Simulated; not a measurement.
**Monolayer MnSeS (1H type, a generated structure): relaxation and tunnelling images**

The task: relax monolayer MnSeS (1H type, a generated structure) and compute the vacuum tail of its states by energy, as an STM tip samples it.

Computed with an electronic-structure code (DFT PBE+D3(BJ), scalar-relativistic, plane waves, PAW, unless a step's input says otherwise).

## 1. The system as given

It takes space group P3m1 (No. 156, trigonal). The conventional cell has a = 3.255 Å, b = 3.255 Å, c = 21.056 Å, α = 90.00°, β = 90.00°, γ = 120.00°. Mn (site symmetry 3m) has 3 S at 2.42 Å and 3 Se at 2.42 Å as nearest neighbours. S (site symmetry 3m) has 3 Mn at 2.42 Å as nearest neighbours. Se (site symmetry 3m) has 3 Mn at 2.42 Å as nearest neighbours.

Coordinates:

```xyz
3
Lattice="3.2554 0.0000 0.0000 -1.6277 2.8193 0.0000 0.0000 0.0000 21.0562" Properties=species:S:1:pos:R:3 pbc="T T T"
Mn    0.0000    0.0000   10.5281
S     0.0000    1.8795   12.0562
Se    0.0000    1.8795    9.0000
```

Free-standing sheet.

## 2. Relaxing the sheet and its cell in the plane

The input, input.yaml:

```yaml
crystal:
  lattice:
    - [3.25538984, 0.0, 0.0]
    - [-1.62769492, 2.8192503, 0.0]
    - [0.0, 0.0, 21.0562310621]
  atoms:
    - { symbol: Mn, position: [0.0, 0.0, 0.5], spin: 4.0 }
    - { symbol: S, position: [0.33333333, 0.66666667, 0.5725730795] }
    - { symbol: Se, position: [0.33333333, 0.66666667, 0.4274269205] }
basis:
  ecutwfc: 420.0
  fft_grid_basis: typed
kpoints:
  mp_grid: { grid: [12, 12, 1] }
hamiltonian:
  xc: pbe
  dispersion: d3bj
  pseudopotentials: { kind: paw }
scf:
  occupations: { method: gaussian, width: 0.05 }
output:
  forces: true
  eigenvalues: true
  populations: true
  stress: true
efield:
  axis: 3
  dipole_correction: true
  ramp_width: 0.04
magnetization:
  spin_polarized: true
relax:
  adjacent_minimum: "off"
  f_tol: 0.02
  max_steps: 60
  cell: { fix: [c, alpha, beta], stress_tol: 0.05 }
```

Launch:

```console
$ dft run input.yaml --threads 1 --pin off --max-ram 2211MiB --backend cpu --events-out ev --progress --plain --runs-dir out
```

Output:

```text
Warning: RAYON_NUM_THREADS=1 ignored (pool sized by the plan → 1); use --threads N
Engine: dft, aarch64-unknown-linux-gnu
Pseudopotentials: kind: paw
Pseudopotential: Mn, paw, valence charge 15, recommended cutoff 420 eV (normal), Mn.paw
Pseudopotential: S, paw, valence charge 6, recommended cutoff 420 eV (normal), S.paw
Pseudopotential: Se, paw, valence charge 16, recommended cutoff 420 eV (normal), Se.paw
Functional definition: PBE
  parameter kappa = 0.804
  parameter beta = 0.06672455060314922
  exchange = pbe_x(kappa = kappa, mu = beta*pi^2/3)
  correlation = pbe_c(beta = beta)
Crystal: 3 atoms, lattice volume = 193.249 Å³
Basis set: ecut = 420 eV, 3863 PW (Γ), exchange–correlation on 48×48×288 points (8 copies of the dense FFT grid, shifted against one another)
Bands: 25, of which v1, the nominal top of the filled ones, is band 19 counted from 1 (18 counted from 0)
Symmetry: 6 space group operations
k-points: 19 of 144 (time reversal used)
Non-local potential: Mn, projectors of the file, l = 0: 3, l = 1: 2, l = 2: 3, l = 3: 1
Non-local potential: S, projectors of the file, l = 0: 2, l = 1: 2, l = 2: 2
Non-local potential: Se, projectors of the file, l = 0: 2, l = 1: 2, l = 2: 3, l = 3: 1
PAW form: soft (Blöchl's): semilocal exchange-correlation on the pseudo side does not see the compensation charge
PAW one-centre angular grid: Mn, 590 points (default); XC on 64 Gauss nodes
PAW one-centre angular grid: S, 110 points (default); XC on 64 Gauss nodes
PAW one-centre angular grid: Se, 590 points (default); XC on 64 Gauss nodes
Initial density: superposition of atomic densities (neutral atoms: chi_scale 0, normalization atom)
Starting moments: Σ|m| = 4 μB on 1 of 3 sites
Initial wavefunctions: pseudopotential atomic-orbital guess
Functional: x = pbe(κ = 0.804, μ = 0.2195149727645171), c = pbe(β = 0.06672455060314922)
SCF iter   1: F=—  HF=-10271.283659 eV  |F-HF|=—  |Δ(HF+E_count)|=         —  Δρ=2.02e-2 (↑2.02e-2 ↓1.32e-2)  dr2=1.72e0  dr2_m=2.94e-1  M=3.000 μB ∫|m|=3.913 μB  β_m=1.00  ethr=3.10e-3  p=-0.000 e·Å  D=-2.14e-6 V/Å  ΔV_dip=0.00 eV  dr2_dipole=1.93e-1  V_vac-E_F(+/−)=6.20/6.20 eV  ⟨swp⟩=9.9  Hψ=5396  notcnv=0
Mixer restart at iter 1: flushing history
efield: sawtooth ramp at fractional position 0.9800 (placed from the atoms, in the widest stretch of the axis that holds none; the zero of the levels goes with the place), width 0.0400; the density the first Hamiltonian is built on has a dipole p = -0.000 e·Å; the dipole correction subtracts the counter field D = -2.14e-6 V/Å, which shifts the + side's vacuum level by +0.00 eV against the − side's; the planar-averaged density in the ramp window peaks in size at 8.7e-6 e/Å³
preconditioner: auto → none  [insulator: Δε(μ)=0.053 eV  Ē_g=9.371 eV  σ=0.050 eV  W_gap=0.54  n_scr=12 (ndim 8)  ℏωp=11.6 eV  f_vac=0.680  D(μ)=1.52/eV (n_scr^D=8)  ε∞_Penn≈2.5]
SCF iter   2: F=—  HF=-10271.642371 eV  |F-HF|=—  |Δ(HF+E_count)|=   3.59e-1  Δρ=1.72e-2 (↑1.72e-2 ↓9.84e-3)  dr2=1.07e1  dr2_m=5.24e-2  M=2.862 μB ∫|m|=3.975 μB  β_m=1.00  ethr=3.10e-3  p=-0.193 e·Å  D=-1.80e-1 V/Å  ΔV_dip=3.80 eV  dr2_dipole=2.57e0  V_vac-E_F(+/−)=7.38/3.58 eV  ⟨swp⟩=3.7  Hψ=1908  notcnv=0  defer=68  κ⁻¹=1.0e0(r=1)
SCF iter   3: F=—  HF=-10271.048304 eV  |F-HF|=—  |Δ(HF+E_count)|=   5.94e-1  Δρ=5.48e-3 (↑5.48e-3 ↓5.10e-3)  dr2=4.86e-1  dr2_m=2.44e-3  M=2.905 μB ∫|m|=3.913 μB  β_m=1.00  ethr=3.10e-3  p=-0.011 e·Å  D=-1.06e-2 V/Å  ΔV_dip=0.22 eV  dr2_dipole=7.90e-2  V_vac-E_F(+/−)=5.70/5.48 eV  ⟨swp⟩=2.9  Hψ=1923  notcnv=0  defer=66  κ⁻¹=1.2e-2(r=2)
SCF iter   4: F=—  HF=-10271.231801 eV  |F-HF|=—  |Δ(HF+E_count)|=   1.83e-1  Δρ=3.59e-3 (↑3.45e-3 ↓3.59e-3)  dr2=5.31e-2  dr2_m=4.81e-3  M=2.871 μB ∫|m|=3.852 μB  β_m=1.00  ethr=1.31e-3  p=-0.043 e·Å  D=-3.98e-2 V/Å  ΔV_dip=0.84 eV  dr2_dipole=2.29e-3  V_vac-E_F(+/−)=5.65/4.81 eV  ⟨swp⟩=2.7  Hψ=1473  notcnv=0  defer=70  κ⁻¹=2.6e-3(r=3)
SCF iter   5: F=—  HF=-10271.593646 eV  |F-HF|=—  |Δ(HF+E_count)|=         —  Δρ=2.39e-2 (↑2.39e-2 ↓1.60e-2)  dr2=1.24e-1  dr2_m=6.81e-1  M=2.225 μB ∫|m|=3.014 μB  β_m=1.00  ethr=1.44e-4  p=-0.038 e·Å  D=-3.53e-2 V/Å  ΔV_dip=0.74 eV  dr2_dipole=8.59e-5  V_vac-E_F(+/−)=5.22/4.48 eV  ⟨swp⟩=2.2  Hψ=1342  notcnv=0  defer=71  κ⁻¹=2.6e-3(r=3)
SCF iter   6: F=—  HF=-10271.673081 eV  |F-HF|=—  |Δ(HF+E_count)|=   7.94e-2  Δρ=3.39e-3 (↑3.39e-3 ↓1.66e-3)  dr2=5.77e-2  dr2_m=6.34e-3  M=2.222 μB ∫|m|=2.944 μB  β_m=1.00  ethr=1.35e-4  p=-0.054 e·Å  D=-5.03e-2 V/Å  ΔV_dip=1.06 eV  dr2_dipole=7.83e-3  V_vac-E_F(+/−)=5.76/4.70 eV  ⟨swp⟩=4.1  Hψ=2357  notcnv=0  defer=72  κ⁻¹=2.6e-3(r=3)
SCF iter   7: F=—  HF=-10271.658736 eV  |F-HF|=—  |Δ(HF+E_count)|=   1.43e-2  Δρ=1.27e-3 (↑9.32e-4 ↓1.27e-3)  dr2=9.53e-3  dr2_m=4.25e-4  M=2.222 μB ∫|m|=2.928 μB  β_m=1.00  ethr=1.35e-4  p=-0.042 e·Å  D=-3.91e-2 V/Å  ΔV_dip=0.82 eV  dr2_dipole=4.53e-4  V_vac-E_F(+/−)=5.68/4.85 eV  ⟨swp⟩=2.8  Hψ=1560  notcnv=0  defer=82  κ⁻¹=1.6e-4(r=4)
SCF iter   8: F=—  HF=-10271.666450 eV  |F-HF|=—  |Δ(HF+E_count)|=   7.71e-3  Δρ=4.36e-4 (↑3.91e-4 ↓4.36e-4)  dr2=1.25e-3  dr2_m=8.10e-6  M=2.222 μB ∫|m|=2.901 μB  β_m=1.00  ethr=2.58e-5  p=-0.037 e·Å  D=-3.48e-2 V/Å  ΔV_dip=0.73 eV  dr2_dipole=2.45e-5  V_vac-E_F(+/−)=5.61/4.88 eV  ⟨swp⟩=2.1  Hψ=1438  notcnv=0  defer=83  κ⁻¹=4.0e-5(r=5)
SCF iter   9: F=—  HF=-10271.668902 eV  |F-HF|=—  |Δ(HF+E_count)|=   2.45e-3  Δρ=3.09e-4 (↑3.09e-4 ↓2.55e-4)  dr2=6.61e-4  dr2_m=4.03e-6  M=2.222 μB ∫|m|=2.895 μB  β_m=1.00  ethr=3.37e-6  p=-0.038 e·Å  D=-3.54e-2 V/Å  ΔV_dip=0.75 eV  dr2_dipole=2.88e-6  V_vac-E_F(+/−)=5.62/4.87 eV  ⟨swp⟩=2.1  Hψ=1238  notcnv=0  defer=83  κ⁻¹=1.6e-6(r=6)
SCF iter  10: F=—  HF=-10271.670238 eV  |F-HF|=—  |Δ(HF+E_count)|=   1.34e-3  Δρ=1.42e-4 (↑1.42e-4 ↓6.49e-5)  dr2=1.08e-4  dr2_m=5.45e-6  M=2.222 μB ∫|m|=2.894 μB  β_m=1.00  ethr=1.79e-6  p=-0.039 e·Å  D=-3.62e-2 V/Å  ΔV_dip=0.76 eV  dr2_dipole=6.35e-6  V_vac-E_F(+/−)=5.62/4.86 eV  ⟨swp⟩=2.2  Hψ=1375  notcnv=0  defer=83  κ⁻¹=2.6e-7(r=7)
SCF iter  11: F=—  HF=-10271.670376 eV  |F-HF|=—  |Δ(HF+E_count)|=   1.38e-4  Δρ=3.75e-5 (↑3.75e-5 ↓2.84e-5)  dr2=4.61e-6  dr2_m=4.11e-7  M=2.222 μB ∫|m|=2.897 μB  β_m=1.00  ethr=2.93e-7  p=-0.038 e·Å  D=-3.59e-2 V/Å  ΔV_dip=0.76 eV  dr2_dipole=2.77e-7  V_vac-E_F(+/−)=5.61/4.86 eV  ⟨swp⟩=2.1  Hψ=1415  notcnv=0  defer=83  κ⁻¹=3.5e-8(r=8)
SCF iter  12: F=—  HF=-10271.670382 eV  |F-HF|=—  |Δ(HF+E_count)|=   5.85e-6  Δρ=1.67e-5 (↑1.67e-5 ↓1.45e-5)  dr2=1.18e-6  dr2_m=1.90e-7  M=2.222 μB ∫|m|=2.897 μB  β_m=1.00  ethr=1.25e-8  p=-0.038 e·Å  D=-3.58e-2 V/Å  ΔV_dip=0.75 eV  dr2_dipole=1.23e-7  V_vac-E_F(+/−)=5.61/4.86 eV  ⟨swp⟩=2.5  Hψ=1713  notcnv=0  defer=83  κ⁻¹=3.7e-8(r=8)
SCF iter  13: F=—  HF=-10271.670383 eV  |F-HF|=—  |Δ(HF+E_count)|=   1.00e-6  Δρ=1.17e-5 (↑1.17e-5 ↓1.07e-5)  dr2=7.49e-7  dr2_m=1.26e-7  M=2.222 μB ∫|m|=2.897 μB  β_m=1.00  ethr=3.18e-9  p=-0.038 e·Å  D=-3.58e-2 V/Å  ΔV_dip=0.75 eV  dr2_dipole=1.22e-7  V_vac-E_F(+/−)=5.61/4.86 eV  ⟨swp⟩=1.6  Hψ=1201  notcnv=0  defer=83  κ⁻¹=1.4e-7(r=8)
SCF iter  14: F=—  HF=-10271.670383 eV  |F-HF|=—  |Δ(HF+E_count)|=   7.43e-7  Δρ=3.38e-6 (↑2.63e-6 ↓3.38e-6)  dr2=5.08e-8  dr2_m=1.14e-8  M=2.222 μB ∫|m|=2.896 μB  β_m=1.00  ethr=2.02e-9  p=-0.038 e·Å  D=-3.58e-2 V/Å  ΔV_dip=0.75 eV  dr2_dipole=5.36e-9  V_vac-E_F(+/−)=5.61/4.86 eV  ⟨swp⟩=2.0  Hψ=1652  notcnv=0  defer=83  κ⁻¹=8.8e-8(r=8)
SCF iter  15: F=—  HF=-10271.670383 eV  |F-HF|=—  |Δ(HF+E_count)|=   4.09e-8  Δρ=1.47e-6 (↑1.00e-6 ↓1.47e-6)  dr2=2.95e-9  dr2_m=1.85e-9  M=2.222 μB ∫|m|=2.895 μB  β_m=1.00  ethr=1.37e-10  p=-0.038 e·Å  D=-3.58e-2 V/Å  ΔV_dip=0.75 eV  dr2_dipole=1.42e-10  V_vac-E_F(+/−)=5.61/4.86 eV  ⟨swp⟩=3.0  Hψ=1925  notcnv=0  defer=83  κ⁻¹=2.6e-7(r=8)
SCF iter  16: F=—  HF=-10271.670383 eV  |F-HF|=—  |Δ(HF+E_count)|=   7.04e-9  Δρ=1.51e-6 (↑1.51e-6 ↓3.73e-7)  dr2=8.89e-9  dr2_m=8.24e-10  M=2.222 μB ∫|m|=2.896 μB  β_m=1.00  ethr=7.97e-12  p=-0.038 e·Å  D=-3.58e-2 V/Å  ΔV_dip=0.75 eV  dr2_dipole=1.15e-10  V_vac-E_F(+/−)=5.61/4.86 eV  ⟨swp⟩=2.1  Hψ=1658  notcnv=0  defer=83  κ⁻¹=3.6e-6(r=8)
SCF iter  17: F=-10271.670383 eV  HF=-10271.670383 eV  |F-HF|=1.74e-8  |Δ(HF+E_count)|=   1.43e-8  Δρ=2.28e-6 (↑2.28e-6 ↓5.85e-7)  dr2=2.05e-8  dr2_m=1.46e-9  M=2.222 μB ∫|m|=2.896 μB  ethr=7.97e-12  p=-0.038 e·Å  D=-3.58e-2 V/Å  ΔV_dip=0.75 eV  dr2_dipole=6.47e-12  V_vac-E_F(+/−)=5.61/4.86 eV  ⟨swp⟩=10.4  Hψ=4373  notcnv=0
SCF 1 converged in 17 iterations: F = -10271.670383 eV  dr2 = 2.05e-8
relax step   1: F+E_penalty+E_count = -10271.67038344 eV  Δ(F+E_penalty+E_count) = +0.000e0 eV  max|allowed force component| = 1.537e0 eV/Å  Δτ_max = 0.0000 Å  P = -1.168 GPa  Ω = 193.249 Å³  fix = [c, alpha, beta]  reactions: c -1.790 GPa  (17 SCF iters, dr2 threshold 1.00e-7 eV, accepted)
[... from here on, the SCF cycles and remarks between the steps are left out ...]
relax step   2: F+E_penalty+E_count = -10271.79931869 eV  Δ(F+E_penalty+E_count) = -1.289e-1 eV  max|allowed force component| = 9.121e-1 eV/Å  Δτ_max = 0.0872 Å  P = -0.398 GPa  Ω = 194.535 Å³  energy of the carried Pulay correction = -5.007e-5 eV  fix = [c, alpha, beta]  reactions: c -0.093 GPa  (12 SCF iters, dr2 threshold 3.00e-7 eV, accepted)
relax step   3: F+E_penalty+E_count = -10271.87481894 eV  Δ(F+E_penalty+E_count) = -7.550e-2 eV  max|allowed force component| = 3.215e-1 eV/Å  Δτ_max = 0.0556 Å  P = -1.146 GPa  Ω = 189.883 Å³  energy of the carried Pulay correction = +1.327e-4 eV  fix = [c, alpha, beta]  reactions: c -0.492 GPa  (16 SCF iters, dr2 threshold 3.00e-7 eV, accepted)
relax step   4: F+E_penalty+E_count = -10271.80597480 eV  Δ(F+E_penalty+E_count) = +6.884e-2 eV  max|allowed force component| = 1.712e0 eV/Å  Δτ_max = 0.0614 Å  P = +1.375 GPa  Ω = 173.785 Å³  energy of the carried Pulay correction = +8.009e-4 eV  fix = [c, alpha, beta]  (13 SCF iters, dr2 threshold 3.00e-7 eV, rejected (line search))
relax step   5: F+E_penalty+E_count = -10271.91268337 eV  Δ(F+E_penalty+E_count) = -3.786e-2 eV  max|allowed force component| = 3.722e-1 eV/Å  Δτ_max = 0.0281 Å  P = -0.562 GPa  Ω = 182.017 Å³  energy of the carried Pulay correction = +4.520e-4 eV  fix = [c, alpha, beta]  reactions: c -0.540 GPa  (20 SCF iters, accepted)
relax step   6: F+E_penalty+E_count = -10271.92434855 eV  Δ(F+E_penalty+E_count) = -1.167e-2 eV  max|allowed force component| = 3.775e-1 eV/Å  Δτ_max = 0.0073 Å  P = -0.197 GPa  Ω = 179.185 Å³  energy of the carried Pulay correction = +5.703e-4 eV  fix = [c, alpha, beta]  reactions: c -0.203 GPa  (11 SCF iters, dr2 threshold 3.00e-7 eV, accepted)
relax step   7: F+E_penalty+E_count = -10271.93081323 eV  Δ(F+E_penalty+E_count) = -6.465e-3 eV  max|allowed force component| = 7.718e-2 eV/Å  Δτ_max = 0.0228 Å  P = +0.273 GPa  Ω = 175.791 Å³  energy of the carried Pulay correction = +7.144e-4 eV  fix = [c, alpha, beta]  reactions: c +0.109 GPa  (10 SCF iters, dr2 threshold 3.00e-7 eV, accepted)
relax step   8: F+E_penalty+E_count = -10271.93264735 eV  Δ(F+E_penalty+E_count) = -1.834e-3 eV  max|allowed force component| = 7.394e-2 eV/Å  Δτ_max = 0.0063 Å  P = -0.029 GPa  Ω = 177.952 Å³  energy of the carried Pulay correction = +6.223e-4 eV  fix = [c, alpha, beta]  reactions: c -0.003 GPa  (34 SCF iters, dr2 threshold 3.00e-7 eV, accepted)
relax step   9: F+E_penalty+E_count = -10271.93282836 eV  Δ(F+E_penalty+E_count) = -1.810e-4 eV  max|allowed force component| = 1.983e-2 eV/Å  Δτ_max = 0.0033 Å  P = -0.012 GPa  Ω = 177.677 Å³  energy of the carried Pulay correction = +6.340e-4 eV  fix = [c, alpha, beta]  reactions: c -0.032 GPa  (7 SCF iters, dr2 threshold 3.00e-7 eV, accepted)
relax step  10: F+E_penalty+E_count = -10271.93230572 eV  Δ(F+E_penalty+E_count) = +5.226e-4 eV  max|allowed force component| = 1.966e-2 eV/Å  Δτ_max = 0.0000 Å  P = -0.012 GPa  Ω = 177.677 Å³  fix = [c, alpha, beta]  reactions: c -0.033 GPa  stress off target by 1.47e-3 GPa on what of the cell is left free  SCF on the basis re-selected at this cell (its energy is not comparable with the rows above)  (12 SCF iters)
basis re-selected at this cell: Δ(F+E_penalty+E_count) = +5.226e-4 eV, ΔP = -0.000 GPa vs the last step (what re-selecting the basis moved, of the pressure what is left beyond the Pulay correction that the steps carried, after the strain that the cell walked since its last selection, with what the two solves' SCF thresholds leave and, on support functions, any second-order correction that the steps lacked; it is no measure of the basis error at this ecutwfc). This SCF's stress stands 1.47e-3 GPa from its target on what of the cell is left free (relax.cell.stress_tol is 5.00e-2 GPa) and its largest allowed force component is 1.97e-2 eV/Å (relax.f_tol is 2.00e-2 eV/Å): within both
SCF converged after 12 iterations
Stability not checked: this state was not tested for a lower state beside it, because the mixer in use, unlike msr1, does not test its closes by its own steps (another_mixer; see scf.mixing.algorithm and scf.lower_state_search)
an eigenvalue changed by more than its tolerance at an iteration that met the thresholds in force, so the SCF went on 1 time: the last check found none over its tolerance
Magnetization: 1.0000 μB (19.0000 up, 18.0000 down)
Absolute magnetization: 1.3985 μB (∫|ρ↑−ρ↓|, with the PAW one-centre terms)
Spin contamination: 0.0496 ħ² per cell (⟨S²⟩ above its minimum at these occupations)
Per-site moments (μB) at R_I (Å): [(1.1233103911815991, 0.9332225300462309), (-0.07006657420226137, 0.9332225300462309), (-0.06014012859598491, 0.9938893731595918)]
Free energy (F): -10271.932306 eV
Harris-Foulkes:  -10271.932306 eV  (|F-HF|=4.73e-11)
Internal energy: -10271.929530 eV  (E = F + TS)
E sigma→0 (E₀):  -10271.930918 eV
Entropy (-TS):   -0.002775 eV (-0.925 meV/atom)
Fermi energy:    -0.373881 eV
Dipole field:    D = -0.035589 V/Å  (p = -0.034945 e·Å, saw-weighted, corrected)
Work function:   Φ+ = 5.4264 eV   Φ− = 4.6771 eV
Levels:          The Fermi level and band energies are counted from a zero that moves with the ramp; work functions are not
--- Per-component energies (eV) ---
  E_band       = -1044.835188
  E_kinetic    = 534.625258
  E_local      = -37770.619542  (includes V_loc(G=0)·N_el)
  E_nonlocal   = -327.056997
  E_hartree    = 18467.860915
  E_xc         = -316.585696
  E_vxc        = -333.338277  (∫ρ·V_xc dr)
  E_paw        = -3810.766419  (= ΣΔE_a)
  E_vpaw       = -83.651185  (= ΣTr[D̂ρ^β])
  E_aug_tail   = -0.000562  (compensation charges beyond the density's cutoff)
  E_efield     = 0.000622  (sawtooth field / dipole correction)
  E_vefield    = -0.515702  (∫n·V_field dr)
  E_ewald      = 12951.394416
  E_disp       = -0.781525  (pairwise vdW)
  E_smearing   = -0.002775  (= −TS)
  E_closure    = -0.000000  (closes the sum)
  Σ components = -10271.932306   (vs F -10271.932306, Δ=0.00e0)
--- Forces (eV/Å), atoms counted from 1 ---
  atom   1  Mn     0.00000000    -0.00000000     0.01614156
  atom   2  S      0.00000000    -0.00000000    -0.01966209
  atom   3  Se     0.00000000     0.00000000     0.00352253
  max |Σ_I F_I| component: 2.00e-6 eV/Å
--- Stress (GPa, compression-positive) ---
       -0.001468      -0.000000      -0.000000
       -0.000000      -0.001468       0.000000
       -0.000000       0.000000      -0.032529
  P = ⅓ Tr σ = -0.0118 GPa (-0.118 kbar)
--- Band table (eV; the first three rows and the last of 38) ---
  k-point 0 ↑: bands = ["-80.4360", "-49.2332", "-49.1698", "-49.1698", "-48.6182", "-48.6182", "-48.5627", "-48.5627", "-48.5507", "-15.8548", "-14.3454", "-6.6308", "-3.4297", "-3.4297", "-2.8966", "-2.3798", "-2.3798", "-1.5473", "1.5974", "1.5974", "1.9760", "1.9760", "3.6987", "4.6199", "4.8755"]
[... 3 lines left out ...]
--- Relaxed structure (9 steps of the walk, 8 accepted, 1 SCFs on fresh bases) ---
  F+E_penalty+E_count = -10271.93230572 eV   max|allowed force component| = 1.966e-2 eV/Å   (the final SCF, on the basis selected at the relaxed cell)
  cell:  # Å, volume = 177.6768 Å³
    - [3.1214736315027545, 2.3134659737417067e-33, -2.5315215141541476e-80]
    - [-1.5607368157513772, 2.703275462124651, 3.46078850383958e-80]
    - [-1.6374168553331546e-79, 1.639407874431284e-79, 21.0562310621]
  atoms:
    - { symbol: Mn, position: [-3.3497156535220896e-17, -2.467162295326583e-17, 0.503666188979103] }
    - { symbol: S, position: [0.33333333333333337, 0.6666666666666666, 0.5686172386600207] }
    - { symbol: Se, position: [0.33333333333333337, 0.6666666666666666, 0.4277165723608767] }
--- Löwdin populations: 3 sites ---
  site symbol       q [e]    m [muB]
     0     Mn     14.5160     1.1915
     1      S      6.1259    -0.0995
     2     Se     16.1016    -0.0759
  spilling = 0.006935 (of n_electrons = 37.000000)
```

Wall time 9.3 min (1 thread of Arm Neoverse N1, shared host); peak memory 0.52 GiB.

The steps of the relaxation:

```csv
step,E - E(step 1) (eV/cell),largest force component (eV/Å)
1,0.0000,1.5371
2,-0.1289,0.9121
3,-0.2044,0.3215
4,-0.1356,1.7117
5,-0.2423,0.3722
6,-0.2540,0.3775
7,-0.2604,0.0772
8,-0.2623,0.0739
9,-0.2624,0.0198
10,-0.2619,0.0197
```

Step 1 is the start. Step 10 repeats the geometry before it on a plane-wave basis chosen anew for that cell, so its energy need not be comparable with the rows above. Step 4 was tried and not accepted.

|  | before | after | change |
| --- | --- | --- | --- |
| a (Å) | 3.255 | 3.121 | -4.1 % |
| b (Å) | 3.255 | 3.121 | -4.1 % |
| γ (°) | 120.00 | 120.00 | -0.0 % |
| thickness between outer atoms (Å) | 3.056 | 2.967 | -2.9 % |

A dipole layer in the vacuum cancels the field that periodic copies would set up if the slab's two faces differ.

Read from this run: work function 5.43 eV (top face), 4.68 eV (bottom face); dipole along +c -0.035 e·Å per cell.

## 3. The cell for the images

Clean surface before relaxation. Layers, bottom to top:

| plane | atoms per cell | height over the lowest (Å) |
| --- | --- | --- |
| 1 | Se | 0.00 |
| 2 | Mn | 1.60 |
| 3 | S | 2.97 |

(Part 1 of 3 ends here.)
